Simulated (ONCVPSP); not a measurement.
# Pd: generating and testing an ONCV potential

Do these settings give a usable potential? It is generated, then checked for transferability, scattering, ghosts and hardness.

The numbers are computed with ONCVPSP 4.0.1.1 (patched build) (PBE, scalar-relativistic, spin-unpolarised reference atom).

## (1) The design

Typed settings, in words:

* element: palladium (Pd, Z = 46)
* type: optimised norm-conserving Vanderbilt (ONCV)
* frozen core: [Ar] 3d10
* valence charge: 18
* reference configuration: 4s2 4p6 4d10
* partial waves: 4s: rc 1.65 bohr, ncon 4, nbas 8, qcut 9.6 1/bohr, 2 projectors, debl 1.9 Ha; 4p: rc 1.25 bohr, ncon 3, nbas 7, qcut 9.8 1/bohr, 3 projectors, debl 3.7 Ha; 4d: rc 1.40 bohr, ncon 3, nbas 6, qcut 5.8 1/bohr, 3 projectors, debl 2.2 Ha
* local potential: polynomial inside 1.00 bohr (lpopt 5, dvloc0 0 Ha)
* core correction: polynomial model core, fcfact 0.55

The nodes and maxima of the atom's own shells, from an earlier all-electron run, set the scale for the radii.

All-electron outer shells of the reference configuration (PBE, scalar-relativistic, ld1.x):

```json
{"shell": "4s", "level (eV)": "-85.33", "outermost node (bohr)": "0.45", "outermost maximum (bohr)": "0.85"}
{"shell": "4p", "level (eV)": "-51.20", "outermost node (bohr)": "0.46", "outermost maximum (bohr)": "0.91"}
{"shell": "4d", "level (eV)": "-4.05", "outermost node (bohr)": "0.45", "outermost maximum (bohr)": "1.10"}
{"shell": "5s", "level (eV)": "-3.32", "outermost node (bohr)": "1.15", "outermost maximum (bohr)": "2.67"}
{"shell": "5p", "level (eV)": "-0.31", "outermost node (bohr)": "1.32", "outermost maximum (bohr)": "4.52"}
```

## (2) Generation

Pd.dat

```
# ATOM AND REFERENCE CONFIGURATION
# atsym  z   nc   nv     iexc    psfile
  Pd 46.00    6    3        4      upf
#
#   n    l    f
    1    0    2.00
    2    0    2.00
    2    1    6.00
    3    0    2.00
    3    1    6.00
    3    2   10.00
    4    0    2.00
    4    1    6.00
    4    2   10.00
#
# PSEUDOPOTENTIAL AND OPTIMIZATION
# lmax
    2
#
#   l,   rc,      ep,       ncon, nbas, qcut
    0    1.65    0.00    4    8    9.60
    1    1.25    0.00    3    7    9.80
    2    1.40    0.00    3    6    5.80
#
# LOCAL POTENTIAL
# lloc, lpopt,  rc(5),   dvloc0
    4    5    1.00    0.00
#
# VANDERBILT-KLEINMAN-BYLANDER PROJECTORs
# l, nproj, debl
    0    2    1.90
    1    3    3.70
    2    3    2.20
#
# MODEL CORE CHARGE
# icmod, fcfact, rcfact
    1    0.55    0.00
#
# LOG DERIVATIVE ANALYSIS
# epsh1, epsh2, depsh
   -5.00    5.00    0.04
#
# OUTPUT GRID
# rlmax, drl
    6.00    0.01
#
# TEST CONFIGURATIONS
# ncnf
    4
# nvcnf
#   n    l    f
    3
    4    0    2.00
    4    1    6.00
    4    2    9.00
#
    3
    4    0    2.00
    4    1    6.00
    4    2    8.00
#
    3
    4    0    2.00
    4    1    6.00
    4    2    7.00
#
    3
    4    0    2.00
    4    1    6.00
    4    2    6.00
#
```

On the command line:

```bash
oncvpsp.x < Pd.dat > Pd.out
```

What the program wrote to Pd.out (without the consistency checks and plot data):

```text
ONCVPSP  (Optimized Norm-Conservinng Vanderbilt PSeudopotential)
scalar-relativistic version 4.0.1.1, modified

#   n    l    f        energy (Ha)
    1    0    2.00    -8.8809807E+02
    2    0    2.00    -1.2966141E+02
    2    1    6.00    -1.1624568E+02
    3    0    2.00    -2.3374806E+01
    3    1    6.00    -1.8965080E+01
    3    2   10.00    -1.1962057E+01
    4    0    2.00    -3.1358850E+00
    4    1    6.00    -1.8815280E+00
    4    2   10.00    -1.4875187E-01

Reference configufation results
  iterations    33
  all-electron total energy (Ha)   -5.04589139D+03

Begin loop to  construct optimized pseudo wave functions
and semi-local pseudopoentials for all angular momenta

WARNING wellstate: negative energy specified for n= 5 l=  0
WARNING scattering state with energy  0.25000000
WARNING will be used for the first projector

   Wellstate for l =  0  n =  6
     eigenvalue =   0.2500
     asymptotic potential =   0.7500
     half-point radius =  8.2874

Calculating optimized projector #   1

 for l=   0

    Fraction of norm inside rc  0.969528
    Optimizing pswf for qcut=   9.61 a_B^-1,  ecut=  46.17 Ha
    Residual kinetic energy error=  2.13D-08 Ha

    Energy error per electron        Cutoff
         Ha          eV             Ha
         0.01000     0.27211       19.87
         0.00100     0.02721       26.37
         0.00010     0.00272       31.69
         0.00001     0.00027       36.16

Calculating optimized projector #   2

 for l=   0

    Fraction of norm inside rc  0.036370
    Optimizing pswf for qcut=   9.61 a_B^-1,  ecut=  46.17 Ha
    Residual kinetic energy error=  6.74D-09 Ha

    Energy error per electron        Cutoff
         Ha          eV             Ha
         0.01000     0.27211       10.81
         0.00100     0.02721       21.77
         0.00010     0.00272       28.60
         0.00001     0.00027       34.25

   Wellstate for l =  1  n =  6
     eigenvalue =   1.8185
     asymptotic potential =   2.3185
     half-point radius =  3.4246

   Wellstate for l =  1  n =  7
     eigenvalue =   5.5185
     asymptotic potential =   6.0185
     half-point radius =  2.8217

Calculating optimized projector #   1

 for l=   1

    Fraction of norm inside rc  0.740926
    Optimizing pswf for qcut=   9.81 a_B^-1,  ecut=  48.16 Ha
    Residual kinetic energy error=  8.33D-06 Ha

    Energy error per electron        Cutoff
         Ha          eV             Ha
         0.01000     0.27211       24.08
         0.00100     0.02721       34.72
         0.00010     0.00272       41.51
         0.00001     0.00027       48.46

Calculating optimized projector #   2

 for l=   1

    Fraction of norm inside rc  0.047477
    Optimizing pswf for qcut=   9.81 a_B^-1,  ecut=  48.16 Ha
    Residual kinetic energy error=  6.19D-06 Ha

    Energy error per electron        Cutoff
         Ha          eV             Ha
         0.01000     0.27211       12.29
         0.00100     0.02721       31.73
         0.00010     0.00272       40.48
         0.00001     0.00027       47.12

Calculating optimized projector #   3

 for l=   1

    Fraction of norm inside rc  0.050131
    Optimizing pswf for qcut=   9.81 a_B^-1,  ecut=  48.16 Ha
    Residual kinetic energy error=  3.54D-05 Ha

    Energy error per electron        Cutoff
         Ha          eV             Ha
         0.01000     0.27211       17.93
         0.00100     0.02721       37.18
         0.00010     0.00272       45.13
         0.00001     0.00027       62.97

   Wellstate for l =  2  n =  6
     eigenvalue =   2.0512
     asymptotic potential =   2.5512
     half-point radius =  3.8670

   Wellstate for l =  2  n =  6
     eigenvalue =   4.2512
     asymptotic potential =   4.7512
     half-point radius =  2.6742

Calculating optimized projector #   1

 for l=   2

    Fraction of norm inside rc  0.500369
    Optimizing pswf for qcut=   5.80 a_B^-1,  ecut=  16.82 Ha
    Residual kinetic energy error=  2.40D-02 Ha

    Energy error per electron        Cutoff
         Ha          eV             Ha
         0.01000     0.27211       20.31
         0.00100     0.02721       64.04
         0.00010     0.00272      102.37

Calculating optimized projector #   2

 for l=   2

    Fraction of norm inside rc  0.075299
    Optimizing pswf for qcut=   5.80 a_B^-1,  ecut=  16.82 Ha
    Residual kinetic energy error=  1.85D-02 Ha

    Energy error per electron        Cutoff
         Ha          eV             Ha
         0.01000     0.27211       18.26
         0.00100     0.02721       32.19
         0.00010     0.00272       66.90
         0.00001     0.00027      135.22

Calculating optimized projector #   3

 for l=   2

    Fraction of norm inside rc  0.095993
    Optimizing pswf for qcut=   5.80 a_B^-1,  ecut=  16.82 Ha
    Residual kinetic energy error=  7.14D-02 Ha

    Energy error per electron        Cutoff
         Ha          eV             Ha
         0.01000     0.27211       22.39
         0.00100     0.02721       37.03
         0.00010     0.00272       72.24
         0.00001     0.00027      111.64

Construct Vanderbilt / Kleinmman-Bylander projectors

B matrix Hermiticity error, ll=   0
   1   2   -2.7961E-04

  Orthonormal projector coefficients  1.6078E+01  2.3660E+00

B matrix Hermiticity error, ll=   1
   1   2   -4.9835E-04
   1   3    9.8629E-04
   2   3    2.0314E-04

  Orthonormal projector coefficients  1.6078E+01  3.8483E+00  4.4777E-01

B matrix Hermiticity error, ll=   2
   1   2   -2.1868E-04
   1   3   -5.0976E-04
   2   3   -1.5082E-04

  Orthonormal projector coefficients -1.7837E+01  6.9411E+00 -3.0170E+00

Model core correction analysis
  based on d2Exc/dn_idn_j

d2excae - all-electron derivatives

   -3.396075D-02   -3.001296D-02   -1.629464D-02
   -3.006353D-02   -2.773324D-02   -1.634930D-02
   -1.659560D-02   -1.671146D-02   -1.196792D-02

d2excps - pseudofunction derivatives with no core correction

   -4.361192D-02   -3.337429D-02   -1.657243D-02
   -3.342619D-02   -3.040236D-02   -1.733931D-02
   -1.687344D-02   -1.770136D-02   -1.274396D-02

rms 2nd derivative error    3.735594E-03

Polynomial model core charge

d2excps - pseudofunction derivatives with core correction

   -3.009847D-02   -2.802349D-02   -1.557948D-02
   -2.807388D-02   -2.756074D-02   -1.680125D-02
   -1.588013D-02   -1.716312D-02   -1.273249D-02

rms 2nd derivative error    1.662655E-03

Pseudoatom total energy -127.784149

Diagnostic tests using Vanderbilt-Kleinman-Bylander pseudopotentials
  1 or more projectors used as specified by nproj input data

   l    rcore       rmatch      e in        delta e   norm test  slope test

   0   1.6564705   1.7067645  -3.1358850   0.0000036   1.0002058   1.0001870
   0   1.6564705   1.7067645   0.2500000   0.0000173   1.0002144   1.0002144

   1   1.2504854   1.2884528  -1.8815280   0.0000067   1.0001901   1.0002328
   1   1.2504854   1.2884528   1.8184720   0.0000388   1.0005030   1.0005030
   1   1.2504854   1.2884528   5.5184720   0.0003742   1.0005557   1.0005557

   2   1.4010068   1.4435444  -0.1487519  -0.0001652   1.0000183   0.9994573
   2   1.4010068   1.4435444   2.0512481  -0.0000011   1.0002564   1.0002564
   2   1.4010068   1.4435444   4.2512481   0.0003562   1.0004254   1.0004254

 Testing for bound ghosts
   n   l    E NL Schr. Eq   E Basis Diag.   E Cutoff

   1   0       -3.135881       -3.135881     96.55

   2   1       -1.881521       -1.881320    193.68

   3   2       -0.148917       -0.135845    131.26

 Testing for highly-localized positive-energy ghosts
       l    <radius>/rc     E Basis Diag.   E Cutoff

       0        0.956188        7.313225     96.55  WARNING - GHOST(+)

Test configuration 0

   n   l     f        eae           eps        diff
   1   0  2.0000 -888.09806789
   2   0  2.0000 -129.66141268
   2   1  6.0000 -116.24568379
   3   0  2.0000  -23.37480635
   3   1  6.0000  -18.96507966
   3   2 10.0000  -11.96205705
   4   0  2.0000   -3.13588497   -3.13588139    3.58D-06
   4   1  6.0000   -1.88152800   -1.88152128    6.71D-06
   4   2 10.0000   -0.14875187   -0.14891708   -1.65D-04

    Total energies and differences
      AE_ref= -5.04589139D+03  AE_tst= -5.04589139D+03  dif=  0.00D+00
      PS_ref= -1.27784149D+02  PS_tst= -1.27784149D+02  dif= -7.11D-13
      PSP excitation error=  7.11D-13

Test configuration 1

   n   l     f        eae           eps        diff
   1   0  2.0000 -888.51456186
   2   0  2.0000 -130.08003669
   2   1  6.0000 -116.66409995
   3   0  2.0000  -23.79386541
   3   1  6.0000  -19.38414227
   3   2 10.0000  -12.38120523
   4   0  2.0000   -3.55297633   -3.55261481    3.62D-04
   4   1  6.0000   -2.29556440   -2.29550330    6.11D-05
   4   2  9.0000   -0.53705891   -0.53738111   -3.22D-04

    Total energies and differences
      AE_ref= -5.04589139D+03  AE_tst= -5.04555641D+03  dif=  3.35D-01
      PS_ref= -1.27784149D+02  PS_tst= -1.27448921D+02  dif=  3.35D-01
      PSP excitation error= -2.45D-04

Test configuration 2

   n   l     f        eae           eps        diff
   1   0  2.0000 -889.03136842
   2   0  2.0000 -130.60102612
   2   1  6.0000 -117.18479811
   3   0  2.0000  -24.31259753
   3   1  6.0000  -19.90287743
   3   2 10.0000  -12.90042856
   4   0  2.0000   -4.06011143   -4.05918526    9.26D-04
   4   1  6.0000   -2.79643687   -2.79611000    3.27D-04
   4   2  8.0000   -1.00419901   -1.00448057   -2.82D-04

    Total energies and differences
      AE_ref= -5.04589139D+03  AE_tst= -5.04479134D+03  dif=  1.10D+00
      PS_ref= -1.27784149D+02  PS_tst= -1.26683476D+02  dif=  1.10D+00
      PSP excitation error= -6.26D-04

Test configuration 3

psatom: WARNING lschvkbb convergence error n,l,iter=   3   2   3
ea(ii),et,emin,emax -1.489171E-01 -1.638088E-01 -1.638088E-01 -1.638088E-01
run_config: WARNING for fully non-local PS atom, stg. 1
 WARNING no output for configuration 4

Test configuration 4

psatom: WARNING lschvkbb convergence error n,l,iter=   3   2   3
ea(ii),et,emin,emax -1.489171E-01 -1.638088E-01 -1.638088E-01 -1.638088E-01
run_config: WARNING for fully non-local PS atom, stg. 1
 WARNING no output for configuration 5
```

Wall time 5.2 s (1 thread of Neoverse-N1, shared host).

The projector energies used in the s channel were -3.136, 0.250 Ha; the program set a typed value aside.

All-electron and pseudo partial waves u(r) = r·R(r), from the program's wave files:

| r (bohr) | 4s AE | 4s PS | 4d AE | 4d PS |
| --- | --- | --- | --- | --- |
| 0.082 | 0.4148 | 0.1076 | -0.1330 | 0.0018 |
| 0.165 | -0.0390 | 0.2232 | -0.3574 | 0.0144 |
| 0.248 | -0.6009 | 0.3501 | -0.4080 | 0.0458 |
| 0.330 | -0.5968 | 0.4864 | -0.2938 | 0.0992 |
| 0.413 | -0.2209 | 0.6308 | -0.0919 | 0.1758 |
| 0.495 | 0.2498 | 0.7712 | 0.1283 | 0.2711 |
| 0.578 | 0.6666 | 0.8997 | 0.3343 | 0.3832 |
| 0.660 | 0.9594 | 1.0021 | 0.5039 | 0.5032 |
| 0.742 | 1.1302 | 1.0718 | 0.6354 | 0.6236 |
| 0.825 | 1.1976 | 1.1038 | 0.7306 | 0.7341 |
| 0.908 | 1.1866 | 1.0969 | 0.7924 | 0.8203 |
| 0.990 | 1.1246 | 1.0557 | 0.8266 | 0.8716 |
| 1.072 | 1.0329 | 0.9876 | 0.8401 | 0.8865 |
| 1.155 | 0.9257 | 0.8999 | 0.8379 | 0.8708 |
| 1.238 | 0.8150 | 0.8023 | 0.8242 | 0.8388 |
| 1.320 | 0.7090 | 0.7037 | 0.8029 | 0.8054 |
| 1.402 | 0.6105 | 0.6087 | 0.7764 | 0.7764 |
| 1.485 | 0.5202 | 0.5198 | 0.7463 | 0.7463 |
| 1.568 | 0.4403 | 0.4402 | 0.7144 | 0.7144 |
| 1.650 | 0.3715 | 0.3714 | 0.6822 | 0.6821 |
| 1.733 | 0.3113 | 0.3113 | 0.6495 | 0.6494 |
| 1.815 | 0.2605 | 0.2605 | 0.6177 | 0.6176 |
| 1.898 | 0.2169 | 0.2168 | 0.5864 | 0.5863 |
| 1.980 | 0.1805 | 0.1804 | 0.5565 | 0.5564 |
| 2.062 | 0.1498 | 0.1498 | 0.5278 | 0.5277 |
| 2.145 | 0.1239 | 0.1239 | 0.5000 | 0.4999 |

Densities times 4π (e/bohr³); a dash where the program caps the true core:

| r (bohr) | pseudo valence | true core | model core |
| --- | --- | --- | --- |
| 0.082 | 3.721 | – | 340.7 |
| 0.248 | 6.784 | – | 291.8 |
| 0.413 | 12.73 | 244.9 | 157.1 |
| 0.578 | 19.02 | 42.55 | 41.44 |
| 0.742 | 21.94 | 6.309 | 6.309 |
| 0.908 | 19.8 | 0.8783 | 0.8783 |
| 1.072 | 14.18 | 0.1258 | 0.1258 |
| 1.238 | 8.528 | 0.01806 | 0.01806 |
| 1.402 | 5.026 | 0.002743 | 0.002743 |
| 1.568 | 3.006 | 0.0004176 | 0.0004176 |
| 1.733 | 1.841 | 6.623e-05 | 6.623e-05 |
| 1.898 | 1.158 | 1.075e-05 | 1.075e-05 |
| 2.062 | 0.7504 | 1.779e-06 | 1.779e-06 |

## (3) The configuration tests of the same run

2 tests gave no usable energy difference (4s2 4p6 4d7; 4s2 4p6 4d6).

Energies count from the reference configuration 4s2 4p6 4d10; the error is all-electron less pseudo.

| valence configuration | charge | ΔE all-electron (eV) | error AE − PS (meV) |
| --- | --- | --- | --- |
| 4s2 4p6 4d9 | +1 | 9.115 | -6.7 |
| 4s2 4p6 4d8 | +2 | 29.934 | -17 |

## (4) Scattering by logarithmic derivatives

Taken from the files of the generation run. The phase is arctan(r·R′/R) of the radial function R, unwrapped, with energies in Ha. A pole is an energy at which the radial function vanishes at the test radius. The pseudo phase is shifted by a multiple of π to meet the all-electron one at the reference energy. Levels narrower than the energy grid can be missing from the poles. The last column is the largest difference on the grid between −0.5 and +0.5 Ha.

```tsv
channel	radius (bohr)	reference (Ha)	poles AE	poles PS	window around the reference with phases within 0.05 rad (Ha)	largest difference near zero (rad)
s	1.68	-3.14	-2.85	-2.85	the whole range	0.000
p	1.27	-1.88	0.41	0.41	the whole range	0.000
d	1.42	-0.15	1.89	1.89	the whole range	0.000
```

Phases (rad) along the scan:

| E (Ha) | d AE | d PS | s AE | s PS |
| --- | --- | --- | --- | --- |
| -4.96 | 1.256 | 1.256 | 1.242 | 1.242 |
| -4.48 | 1.229 | 1.229 | 1.171 | 1.171 |
| -4.00 | 1.195 | 1.195 | 0.998 | 0.998 |
| -3.52 | 1.151 | 1.151 | -0.064 | -0.064 |
| -3.04 | 1.089 | 1.089 | -1.451 | -1.451 |
| -2.56 | 0.998 | 0.998 | -1.670 | -1.670 |
| -2.08 | 0.850 | 0.850 | -1.769 | -1.769 |
| -1.60 | 0.582 | 0.582 | -1.845 | -1.845 |
| -1.12 | 0.081 | 0.080 | -1.927 | -1.927 |
| -0.64 | -0.573 | -0.574 | -2.035 | -2.035 |
| -0.16 | -1.018 | -1.019 | -2.201 | -2.201 |
| 0.32 | -1.256 | -1.256 | -2.500 | -2.500 |
| 0.80 | -1.394 | -1.395 | -3.046 | -3.046 |
| 1.28 | -1.486 | -1.486 | -3.689 | -3.690 |
| 1.76 | -1.554 | -1.554 | -4.093 | -4.094 |
| 2.24 | -1.611 | -1.611 | -4.305 | -4.307 |
| 2.72 | -1.662 | -1.662 | -4.428 | -4.430 |
| 3.20 | -1.714 | -1.714 | -4.507 | -4.510 |
| 3.68 | -1.770 | -1.770 | -4.563 | -4.566 |
| 4.16 | -1.838 | -1.838 | -4.605 | -4.609 |
| 4.64 | -1.929 | -1.929 | -4.639 | -4.645 |

## (5) Convergence and ghost test

From the same output: the cutoffs (Ha) at which the residual kinetic energy of the hardest occupied pseudo-wave falls to 1 and 0.1 mHa per electron are 64 Ha and 102 Ha.

The program's own ghost test: no bound ghost flagged; GHOST(+) flagged for s at 199.0 eV.

Cutoff (Ha) at which the first wave of each channel reaches a given error (Ha per electron):

| error | s | p | d |
| --- | --- | --- | --- |
| 1.0e-02 | 19.9 | 24.1 | 20.3 |
| 3.2e-03 | 23.3 | 30.2 | 51.1 |
| 1.0e-03 | 26.4 | 34.7 | 64.0 |
| 3.2e-04 | 29.0 | 38.3 | 75.7 |
| 1.0e-04 | 31.7 | 41.5 | 102.4 |

## (6) Outcome

| quantity | value |
| --- | --- |
| cutoffs for 1 and 0.1 mHa per electron, occupied waves | 64 Ha and 102 Ha |
| bound ghosts | none found |
| GHOST(+) flags | s at 199 eV |
| largest test error (AE − PS) | -17 meV, for 4s2 4p6 4d8 (2 tests unsolved) |
| largest phase difference near zero energy, channels read | 0.000 rad |
| rms error of d²Exc/dn², without and with the model core | 3.74 and 1.66 mHa |
| projector energies reset by the program | s: -3.136, 0.250 Ha |

What this shows: The worst unpolarised test, 4s2 4p6 4d8, is off by 17 meV on 29.9 eV; by total energies transferability rates as good where solved. Of the tests 2 gave no usable energy difference, which is a warning in itself. The potential is hard: the looser tolerance needs 64 Ha. At the looser tolerance the 4d wave is the slowest; 4p needs 35 Ha. It is free of bound ghosts as far as tested. Near zero energy the phases of the channels with partial waves agree within 0.001 rad. The program also flags highly localised states, GHOST(+) (s). These are tests on the free atom; a crystal test is still owed.
